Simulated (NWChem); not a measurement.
# C2H7ClSi; SMILES Cl[SiH](C)C

All runs: NWChem. Pople sets run with spherical d functions. All runs use the structure optimised with PBE0/def2-SVP. Level: M06-2X/6-31G* with SMD (1 M gas to 1 M solution), gas-phase geometry. Reactions with the solvent are ignored.

Question: Among these, which solvent gives the highest value of “solvation free energy (kcal/mol)”?
A) water
B) ethyl acetate
C) ethylene glycol
D) cyclohexanone

Answer: A, water. Values: ethyl acetate -3.4; cyclohexanone -3.0; ethylene glycol -1.5; water 0.4
